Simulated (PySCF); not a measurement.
# singlet GeH2Cl+ at 6 levels

We compute a comparison of 6 runs (PBE/STO-3G, BCCD(T)/STO-3G, CCSDT/STO-3G, CCSDTQ/STO-3G, NEVPT2(2,2)/STO-3G, FCI/STO-3G) of singlet GeH2Cl+. Input form: a Python script.

The results are computed with PySCF 2.14.0.

7 further runs of the same task are left out: 7 set aside as unsound or not needed.

## (1) The molecule

GeH2Cl+: 4 atoms, total charge +1, spin state singlet. As SMILES of the parent species, `[Cl][GeH2]`. Geometry: relaxed at PBE0-D4/def2-TZVP. That shape belongs to the parent species and isn't relaxed for this state.

Bond lengths: Cl1–Ge2 2.156 Å, Ge2–H3 1.546 Å, Ge2–H4 1.546 Å. Angles: Cl1–Ge2–H3 106.8°, Cl1–Ge2–H4 106.8°, H3–Ge2–H4 112.3°.

## (2) The energy at PBE/STO-3G (run 1)

The input, run.py:

```python
from pyscf import gto, dft

system = gto.Mole()
system.atom = '''
Cl  -1.562900   0.305200   0.993500
Ge   0.106700  -0.451100  -0.141600
H    0.072700   0.259600  -1.514200
H    1.383400  -0.113700   0.662300
'''
system.max_memory = 1860
system.verbose = 3
system.charge = 1
system.basis = 'sto-3g'
system.build()

ks = dft.RKS(system)
ks.xc = 'pbe'
ks.conv_tol = 1e-10
ks.grids.level = 5
ks.kernel()
if not ks.converged:
    ks = ks.newton().run(ks.mo_coeff, ks.mo_occ)

energy = ks.e_tot
print('E = %.10f Eh' % energy)
```

Launch:

```console
OMP_NUM_THREADS=1 python run.py
```

Standard output:

```text
converged SCF energy = -2508.56555312289
E = -2508.5655531229 Eh
```

It took 3.9 s on 1 thread of Arm Neoverse V1, shared host; peak memory 0.24 GiB.

## (3) The energy at BCCD(T)/STO-3G (run 2)

The input, calc.py:

```python
from pyscf import gto, cc
from pyscf.cc.bccd import bccd_kernel_

mol = gto.M(
    atom='''
Cl    -1.562900     0.305200     0.993500
Ge     0.106700    -0.451100    -0.141600
H      0.072700     0.259600    -1.514200
H      1.383400    -0.113700     0.662300
''',
    verbose=3,
    max_memory=1860,
    basis='sto-3g',
    charge=1,
)

mf = mol.RHF()
mf.conv_tol = 1e-10
mf.kernel()
if not mf.converged:
    mf = mf.newton().run(mf.mo_coeff, mf.mo_occ)

mycc = cc.CCSD(mf, frozen=14).run()
mycc = bccd_kernel_(mycc, diis=True)
e_t = mycc.ccsd_t()
e_final = mycc.e_tot + e_t
print(f'total energy: {e_final:.8f} hartree')
```

Launch:

```console
OMP_NUM_THREADS=1 python calc.py
```

Standard output:

```text
converged SCF energy = -2507.24659334954
E(CCSD) = -2507.316440294366  E_corr = -0.06984694482882355
BCCD loop starts.

[... 25 lines left out ...]
CCSD converged
[... 25 lines left out ...]
CCSD converged
[... 23 lines left out ...]
CCSD converged
[... 20 lines left out ...]
CCSD converged
[... 3 lines left out ...]
total energy: -2507.31920011 hartree
```

It took 1.3 s on 1 thread of Arm Neoverse V1, shared host; peak memory 0.12 GiB.

Runs 3 to 4 aren't shown in full; the table further down has their settings and results.

## (4) A single-point energy at NEVPT2(2,2)/STO-3G (run 5)

The input, run.py:

```python
import numpy
from pyscf import gto, scf, mp, mcscf, mrpt

molecule = gto.M(
    atom='''
Cl    -2.953453     0.576744     1.877443
Ge     0.201634    -0.852455    -0.267585
H      0.137383     0.490573    -2.861423
H      2.614247    -0.214862     1.251566
''',
    verbose=4,
    basis='sto-3g',
    max_memory=1860,
    unit='bohr',
    charge=1,
)

mf = molecule.RHF()
mf.conv_tol = 1e-10
mf.kernel()
if not mf.converged:
    mf = mf.newton().run(mf.mo_coeff, mf.mo_occ)

pt = mp.MP2(scf.addons.convert_to_uhf(mf)).run()
noons, natorbs = mcscf.addons.make_natural_orbitals(pt)
print('natural occupations', numpy.round(noons[:40], 4))
cas = mcscf.CASSCF(mf, 2, 2)
cas.fix_spin_(ss=0.0)
cas.natorb = True
cas.kernel(natorbs)
e_pt2 = mrpt.NEVPT(cas).kernel()
e_final = cas.e_tot + e_pt2
print('Final energy', e_final)
```

Launch:

```console
OMP_NUM_THREADS=1 python run.py
```

Standard output:

```text
PySCF version 2.14.0

[... 58 lines left out ...]
converged SCF energy = -2507.24659340873
[... 56 lines left out ...]
1-step CASSCF converged in   4 macro ( 48 JK  12 micro) steps
[... 13 lines left out ...]
CASSCF energy = -2507.26145570267
[... 25 lines left out ...]
Nevpt2 Energy = -0.038823487658717
Final energy -2507.300279190327
```

Run time: 1.1 s. Hardware: 1 thread of Arm Neoverse V1, shared host; peak memory 0.12 GiB.

## (5) The energy at FCI/STO-3G (run 6)

The input, calc.py:

```python
from pyscf import gto, scf, mcscf

molecule = gto.Mole()
molecule.atom = 'Cl -1.562900 0.305200 0.993500; Ge 0.106700 -0.451100 -0.141600; H 0.072700 0.259600 -1.514200; H 1.383400 -0.113700 0.662300'
molecule.basis = 'sto-3g'
molecule.max_memory = 1860
molecule.charge = 1
molecule.verbose = 3
molecule.build()

myscf = scf.RHF(molecule)
myscf.conv_tol = 1e-10
myscf.kernel()
if not myscf.converged:
    myscf = myscf.newton().run(myscf.mo_coeff, myscf.mo_occ)

cas = mcscf.CASCI(myscf, myscf.mo_coeff.shape[-1] - 14, (molecule.nelec[0] - 14, molecule.nelec[1] - 14))  # full CI above the frozen core
cas.fix_spin_(ss=0.0)
cas.kernel()
etot = cas.e_tot
print('E = %.10f Eh' % etot)
```

Launch:

```console
OMP_NUM_THREADS=1 python calc.py
```

Standard output:

```text
converged SCF energy = -2507.24659334954
CASCI E = -2507.32031126003  E(CI) = -142.774705660557  S^2 = 0.0000000
E = -2507.3203112600 Eh
```

Run time: 83 s. Hardware: 1 thread of Arm Neoverse V1, shared host; peak memory 0.52 GiB.

## (6) All runs side by side

```
run               level  integration grid  frozen core orbitals   energy (Eh)  HOMO energy (eV)  LUMO energy (eV)  HOMO–LUMO gap (eV)  wall time
  1          PBE/STO-3G                 5                     –  -2508.565553            -12.16            -11.12                1.04      3.9 s
  2      BCCD(T)/STO-3G                 –                    14  -2507.319200                 –                 –                   –      1.3 s
  3        CCSDT/STO-3G                 –                    14  -2507.320355            -17.16             -6.50               10.66      1.9 s
  4       CCSDTQ/STO-3G                 –                    14  -2507.320329            -17.16             -6.50               10.66       35 s
  5  NEVPT2(2,2)/STO-3G                 –                     –  -2507.300279            -17.16             -6.50               10.66      1.1 s
  6          FCI/STO-3G                 –                    14  -2507.320311            -17.16             -6.50               10.66       83 s
```

## (7) What came out

```
                                           quantity           value
                                run 6: total energy  -2507.32031 Eh
         run 6: HOMO energy (Hartree–Fock orbitals)       -17.16 eV
         run 6: LUMO energy (Hartree–Fock orbitals)        -6.50 eV
       run 6: HOMO–LUMO gap (Hartree–Fock orbitals)        10.66 eV
run 6: correlation energy (14 core orbitals frozen)       -73.7 mEh
```

Against full CI in this basis: BCCD(T) +1.1 mEh; CCSDT -0.0 mEh; CCSDTQ -0.0 mEh. In runs 1, 2, 3, 4, 5, 6 the basis is minimal, so the values are rough. All runs together took 2.1 min, the longest 83 s.
